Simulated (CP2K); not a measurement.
# CH3F3Si (methyltrifluorosilane) at BLYP-D3(BJ)/DZVP-MOLOPT-SR-GTH (core potential), part 2 of 2

CP2K 2026.2.

**3. The doublet cation, same level**

Input file molecule.xyz:

```xyz
8

C     -0.805300    -0.182700     0.524000
Si     0.702800     0.141500    -0.456400
F      1.973400    -0.547200     0.179200
F      0.569400    -0.403000    -1.932400
F      1.014000     1.686000    -0.557800
H     -1.002200    -1.255200     0.579500
H     -0.690300     0.199900     1.540100
H     -1.669800     0.303700     0.067900
```

Input file mol.inp:

```
&GLOBAL
  PROJECT mol
  RUN_TYPE ENERGY
  PRINT_LEVEL MEDIUM
&END GLOBAL

&FORCE_EVAL
  METHOD Quickstep
  &DFT
    BASIS_SET_FILE_NAME BASIS_MOLOPT
    POTENTIAL_FILE_NAME GTH_POTENTIALS
    CHARGE 1
    MULTIPLICITY 2
    SPIN_POLARIZED T
    &QS
      METHOD GPW
      EPS_DEFAULT 1.0E-10
    &END QS
    &MGRID
      CUTOFF 400
      REL_CUTOFF 50
      NGRIDS 4
    &END MGRID
    &POISSON
      PERIODIC NONE
      POISSON_SOLVER MULTIPOLE
    &END POISSON
    &SCF
      SCF_GUESS ATOMIC
      EPS_SCF 1.0E-06
      MAX_SCF 40
      &OT
        MINIMIZER CG
        PRECONDITIONER FULL_ALL
      &END OT
      &OUTER_SCF
        EPS_SCF 1.0E-06
        MAX_SCF 10
      &END OUTER_SCF
    &END SCF
    &XC
      &XC_FUNCTIONAL BLYP
      &END XC_FUNCTIONAL
      &VDW_POTENTIAL
        POTENTIAL_TYPE PAIR_POTENTIAL
        &PAIR_POTENTIAL
          TYPE DFTD3(BJ)
          PARAMETER_FILE_NAME dftd3.dat
          REFERENCE_FUNCTIONAL BLYP
          R_CUTOFF 15
        &END PAIR_POTENTIAL
      &END VDW_POTENTIAL
    &END XC
    &PRINT
      &MOMENTS
        PERIODIC F
        REFERENCE COM
        MAX_MOMENT 1
      &END MOMENTS
      &MO_CUBES
        NLUMO 1
        NHOMO -1
        WRITE_CUBE F
      &END MO_CUBES
      &HIRSHFELD OFF
      &END HIRSHFELD
    &END PRINT
  &END DFT
  &SUBSYS
    &CELL
      ABC 10.6 9.9 10.5
      PERIODIC NONE
    &END CELL
    &TOPOLOGY
      COORD_FILE_NAME molecule.xyz
      COORD_FILE_FORMAT XYZ
      &CENTER_COORDINATES
      &END CENTER_COORDINATES
    &END TOPOLOGY
    &KIND C
      BASIS_SET DZVP-MOLOPT-SR-GTH-q4
      POTENTIAL GTH-BLYP-q4
    &END KIND
    &KIND Si
      BASIS_SET DZVP-MOLOPT-SR-GTH-q4
      POTENTIAL GTH-BLYP-q4
    &END KIND
    &KIND F
      BASIS_SET DZVP-MOLOPT-SR-GTH-q7
      POTENTIAL GTH-BLYP-q7
    &END KIND
    &KIND H
      BASIS_SET DZVP-MOLOPT-SR-GTH-q1
      POTENTIAL GTH-BLYP-q1
    &END KIND
  &END SUBSYS
&END FORCE_EVAL
```

Launch:

```
OMP_NUM_THREADS=1 cp2k.psmp mol.inp > mol.out
```

What it wrote:

```text
CP2K| version string:                                       CP2K version 2026.2
 CP2K| Input file name                                                   mol.inp

 GLOBAL| Basis set file name                                        BASIS_MOLOPT
 GLOBAL| Potential file name                                      GTH_POTENTIALS
 GLOBAL| Coordinate file name                                       molecule.xyz
 GLOBAL| Method name                                                        CP2K
 GLOBAL| Project name                                                        mol
 GLOBAL| Run type                                                         ENERGY
 GLOBAL| FFT library                                                       FFTW3
 GLOBAL| Diagonalization library                                       ScaLAPACK
 GLOBAL| Global print level                                               MEDIUM
 GLOBAL| Total number of message passing processes                             1
 GLOBAL| Number of threads for this process                                    1
 GLOBAL| CPU model name                                                  UNKNOWN

 CELL| Volume [angstrom^3]:                                          1101.870000
 CELL| Vector a [angstrom]:      10.600     0.000     0.000   |a| =    10.600000
 CELL| Vector b [angstrom]:       0.000     9.900     0.000   |b| =     9.900000
 CELL| Vector c [angstrom]:       0.000     0.000    10.500   |c| =    10.500000
 CELL| Angle (b,c), alpha [degree]:                                    90.000000
 CELL| Angle (a,c), beta  [degree]:                                    90.000000
 CELL| Angle (a,b), gamma [degree]:                                    90.000000
 CELL| Numerically orthorhombic:                                             YES
 CELL| Periodicity                                                          NONE

 GENERATE|  Preliminary Number of Bonds generated:                             0
 GENERATE|  Achieved consistency in connectivity generation.

 PW_GRID| Information for grid number                                          1
 PW_GRID| Cutoff [a.u.]                                                     28.3
 PW_GRID| spherical cutoff:                                                   NO
 PW_GRID|   Bounds   1              0      49                Points:          50
 PW_GRID|   Bounds   2              0      49                Points:          50
 PW_GRID|   Bounds   3              0      49                Points:          50
 PW_GRID| Volume element (a.u.^3)  0.5949E-01     Volume (a.u.^3)      7435.7874
 PW_GRID| Grid span                                                    HALFSPACE

 DFT| Spin unrestricted (spin-polarized) Kohn-Sham calculation               UKS
 DFT| Multiplicity                                                             2
 DFT| Number of spin states                                                    2
 DFT| Charge                                                                   1
 DFT| Self-interaction correction (SIC)                                       NO
 DFT| Cutoffs: density                                              1.000000E-10
 DFT|          gradient                                             1.000000E-10
 DFT|          tau                                                  1.000000E-10
 DFT|          cutoff_smoothing_range                               0.000000E+00
 DFT| XC density smoothing                                                  NONE
 DFT| XC derivatives                                                          PW

 FUNCTIONAL| BECKE88:
 FUNCTIONAL| LYP:

 vdW POTENTIAL|                                                   Pair Potential
 vdW POTENTIAL|          DFT-D3 (Version 3.1)
 vdW POTENTIAL|          Potential Form: S. Grimme et al, JCP 132: 154104 (2010)
 vdW POTENTIAL|          BJ Damping: S. Grimme et al, JCC 32: 1456 (2011)
 vdW POTENTIAL|          Cutoff Radius [Bohr]:                             28.35
 vdW POTENTIAL|          s6 Scaling Factor:                               1.0000
 vdW POTENTIAL|          a1 Damping Factor:                               0.4298
 vdW POTENTIAL|          s8 Scaling Factor:                               2.6996
 vdW POTENTIAL|          a2 Damping Factor:                               4.2359
 vdW POTENTIAL|          Cutoff for CN calculation:                   0.1000E-05

 QS| Method:                                                                 GPW
 QS| Density plane wave grid type                        NON-SPHERICAL FULLSPACE
 QS| Number of grid levels:                                                    4
 QS| Density cutoff [a.u.]:                                                200.0
 QS| Multi grid cutoff [a.u.]: 1) grid level                               200.0
 QS|                           2) grid level                                66.7
 QS|                           3) grid level                                22.2
 QS|                           4) grid level                                 7.4
 QS| Grid level progression factor:                                          3.0
 QS| Relative density cutoff [a.u.]:                                        25.0
 QS| Interaction thresholds: eps_pgf_orb:                                1.0E-05
 QS|                         eps_filter_matrix:                          0.0E+00
 QS|                         eps_core_charge:                            1.0E-12
 QS|                         eps_rho_gspace:                             1.0E-10
 QS|                         eps_rho_rspace:                             1.0E-10
 QS|                         eps_gvg_rspace:                             1.0E-05
[... 188 lines left out ...]
  Decoupling Energy:                                               0.0931076409
[... 5 lines left out ...]
  Decoupling Energy:                                               0.0876669017
[... 5 lines left out ...]
  Decoupling Energy:                                               0.0875628901
[... 5 lines left out ...]
  Decoupling Energy:                                               0.0875386099
[... 5 lines left out ...]
  Decoupling Energy:                                               0.0876385900
[... 5 lines left out ...]
  Decoupling Energy:                                               0.0876813728
[... 5 lines left out ...]
  Decoupling Energy:                                               0.0876794256
[... 5 lines left out ...]
  Decoupling Energy:                                               0.0876998531
[... 5 lines left out ...]
  Decoupling Energy:                                               0.0878034361
[... 5 lines left out ...]
  Decoupling Energy:                                               0.0877887237
[... 5 lines left out ...]
  Decoupling Energy:                                               0.0878005167
[... 5 lines left out ...]
  Decoupling Energy:                                               0.0878283490
[... 5 lines left out ...]
  Decoupling Energy:                                               0.0878265301
[... 5 lines left out ...]
  Decoupling Energy:                                               0.0878568156
[... 5 lines left out ...]
  Decoupling Energy:                                               0.0878639448
[... 5 lines left out ...]
  Decoupling Energy:                                               0.0878672027
[... 5 lines left out ...]
  Decoupling Energy:                                               0.0878641144
[... 5 lines left out ...]
  Decoupling Energy:                                               0.0878689979
[... 5 lines left out ...]
  Decoupling Energy:                                               0.0878663117
[... 5 lines left out ...]
  Decoupling Energy:                                               0.0878666313
[... 5 lines left out ...]
  Decoupling Energy:                                               0.0878674517
[... 5 lines left out ...]
  Decoupling Energy:                                               0.0878664588
[... 5 lines left out ...]
  Decoupling Energy:                                               0.0878662467
[... 5 lines left out ...]
  Decoupling Energy:                                               0.0878665222
[... 5 lines left out ...]
  Decoupling Energy:                                               0.0878667624
[... 5 lines left out ...]
  Decoupling Energy:                                               0.0878666255
[... 15 lines left out ...]
  Core Hamiltonian energy:                                     62.33779828411790
[... 2 lines left out ...]
  Dispersion energy:                                           -0.01032480336742
[... 14 lines left out ...]
  Step     Update method      Time    Convergence         Total energy    Change
[... 5 lines left out ...]
  Decoupling Energy:                                               0.0878666265
[... 5 lines left out ...]
  Decoupling Energy:                                               0.0878673624
[... 5 lines left out ...]
  Decoupling Energy:                                               0.0878670395
[... 5 lines left out ...]
  Decoupling Energy:                                               0.0878674552
[... 5 lines left out ...]
  Decoupling Energy:                                               0.0878673046
[... 1 line left out ...]
  Decoupling Energy:                                               0.0878673072
     - OT LS       0.39E+00    0.9                      -83.8374912533
  Decoupling Energy:                                               0.0878673091
     9 OT CG       0.39E+00    1.8     0.00000078       -83.8374912534 -7.87E-10

  *** SCF run converged in     9 steps ***

  Electronic density on regular grids:        -31.0000000685       -0.0000000685
  Core density on regular grids:               31.9999999984       -0.0000000016
  Total charge density on r-space grids:        0.9999999299
  Total charge density g-space grids:           0.9999999299

  Overlap energy of the core charge distribution:               0.00000090430947
  Self energy of the core charge distribution:               -221.76065795435170
  Core Hamiltonian energy:                                     62.33781282626425
  Hartree energy:                                              93.32880182328448
  Exchange-correlation energy:                                -17.73312404957308
  Dispersion energy:                                           -0.01032480336742

  Total energy:                                               -83.83749125343400

  outer SCF iter =    2 RMS gradient =   0.78E-06 energy =        -83.8374912534
  outer SCF loop converged in   2 iterations or   96 steps

  Integrated spin density:                                          0.9999999886
  Integrated absolute spin density:                                 1.0612166686
  Ideal and single determinant S**2 :                    0.750000       0.752447

 !-----------------------------------------------------------------------------!
                     Mulliken Population Analysis

 #  Atom  Element  Kind  Atomic population (alpha,beta) Net charge  Spin moment
       1     C        1         2.292998     1.832603    -0.125602     0.460395
       2     Si       2         1.475905     1.387616     1.136479     0.088290
       3     F        3         3.642792     3.506356    -0.149148     0.136435
[... 4 lines of this table left out ...]
       8     H        4         0.434718     0.421509     0.143773     0.013209
 # Total charge and spin       16.000000    15.000000     1.000000     1.000000

 !-----------------------------------------------------------------------------!

 ELECTRIC/MAGNETIC MOMENTS
  Reference Point [Bohr]             11.13020982      9.23025268      9.38145939
  Charges
    Electronic=    -31.00000000    Core=    32.00000000    Total=     1.00000000
  Dipoles are based on the traditional operator.
  Dipole moment [Debye]
    X= -0.4964914E+01 Y= -0.1080767E+01 Z=  0.3209385E+01  Total=      6.0098739

  Eigenvalues of the occupied subspace spin            1
 ---------------------------------------------
      -1.38185324     -1.35564380     -1.35379398     -0.96277646
      -0.77401597     -0.70954219     -0.70848917     -0.69359402
      -0.66556517     -0.66532178     -0.65143298     -0.65076379
      -0.62821515     -0.62338983     -0.62302045     -0.60748795
 Fermi Energy [eV] :  -16.530588

  Eigenvalues of the occupied subspace spin            2
 ---------------------------------------------
      -1.37350401     -1.34662890     -1.34490628     -0.93762947
      -0.76360672     -0.70080608     -0.69963845     -0.67447626
      -0.65927080     -0.65912027     -0.64360595     -0.64292209
      -0.61421436     -0.61346125     -0.60370179
 Fermi Energy [eV] :  -16.427561

  Using OT eigensolver for additional unoccupied orbitals spin            1
  Lowest Eigenvalues of the unoccupied subspace spin            1
 -----------------------------------------------------
 WARNING : did not converge in ot_eigensolver
 number of iterations          299  exceeded maximum
 current gradient / target gradient   4.6207365167730642E-005  /    1.0000000000000001E-005
      -0.20929284

  Using OT eigensolver for additional unoccupied orbitals spin            2
  Lowest Eigenvalues of the unoccupied subspace spin            2
 -----------------------------------------------------
 OT| Eigensolver reached convergence in 97 iterations
      -0.58521915

 HOMO - LUMO gap [eV] :   10.835440
 HOMO - LUMO gap [eV] :    0.502938

 ENERGY| Total FORCE_EVAL ( QS ) energy [hartree]            -83.837491253433996

 MEMORY| Estimated peak process memory [MiB]                                1095

 -------------------------------------------------------------------------------
 ----                             MULTIGRID INFO                            ----
 -------------------------------------------------------------------------------
 count for grid        1:          14282          cutoff [a.u.]          200.00
 count for grid        2:           8675          cutoff [a.u.]           66.67
 count for grid        3:           5874          cutoff [a.u.]           22.22
 count for grid        4:           1127          cutoff [a.u.]            7.41
 total gridlevel count  :          29958

 -------------------------------------------------------------------------------
 -                                                                             -
 -                                T I M I N G                                  -
 -                                                                             -
 -------------------------------------------------------------------------------
 SUBROUTINE                       CALLS  ASD         SELF TIME        TOTAL TIME
                                MAXIMUM       AVERAGE  MAXIMUM  AVERAGE  MAXIMUM
 CP2K                                 1  1.0    0.091    0.091  132.252  132.252
 qs_energies                          1  2.0    0.000    0.000  131.709  131.709
 scf_env_do_scf                       1  3.0    0.000    0.000  129.526  129.526
 scf_env_do_scf_inner_loop           96  4.0    0.007    0.007  126.442  126.442
 qs_ks_update_qs_env                 98  5.0    0.001    0.001  100.392  100.392
 rebuild_ks_matrix                   96  6.0    0.000    0.000  100.383  100.383
 qs_ks_build_kohn_sham_matrix        96  7.0    0.010    0.010  100.383  100.383
 qs_vxc_create                       96  8.0    0.001    0.001   82.973   82.973
 fft_wrap_pw1pw2                   2380 10.1    0.037    0.037   76.593   76.593
 fft_wrap_pw1pw2_200               1504 11.7    0.340    0.340   73.163   73.163
 xc_rho_set_and_dset_create          96 10.0    7.299    7.299   56.842   56.842
 xc_vxc_pw_create                    49  9.0    0.890    0.890   56.109   56.109
 fft3d_s                           2381 12.1   48.761   48.761   48.772   48.772
 xc_pw_derive                       870 11.0    0.007    0.007   45.729   45.729
 qs_rho_update_rho_low               97  5.0    0.001    0.001   28.452   28.452
 -------------------------------------------------------------------------------

 -------------------------------------------------------------------------------
```

It took 2.2 min on 1 thread of Arm Neoverse V1, shared host; peak memory 1.1 GiB.

**4. What came out**

What follows sums up all 2 parts.

At BLYP-D3(BJ)/DZVP-MOLOPT-SR-GTH (core potential):

```
                                          quantity          value
                     singlet CH3F3Si: total energy   -84.29515 Eh
                    singlet CH3F3Si: dipole moment         2.38 D
                      singlet CH3F3Si: HOMO energy       -8.89 eV
                      singlet CH3F3Si: LUMO energy        1.26 eV
                    singlet CH3F3Si: HOMO–LUMO gap       10.15 eV
                singlet CH3F3Si: dispersion energy  -27.11 kJ/mol
                      doublet cation: total energy   -83.83749 Eh
doublet cation: HOMO energy (highest over α and β)      -16.43 eV
 doublet cation: LUMO energy (lowest over α and β)      -15.92 eV
                 doublet cation: dispersion energy  -27.11 kJ/mol
                              doublet cation: ⟨S²⟩          0.752
vertical ionisation energy (to the doublet cation)      12.453 eV
```

In words: Removing an electron at fixed nuclei costs 12.45 eV (287 kcal/mol). −ε(HOMO) before ionisation, 8.89 eV, is 3.56 eV below this ionisation energy.
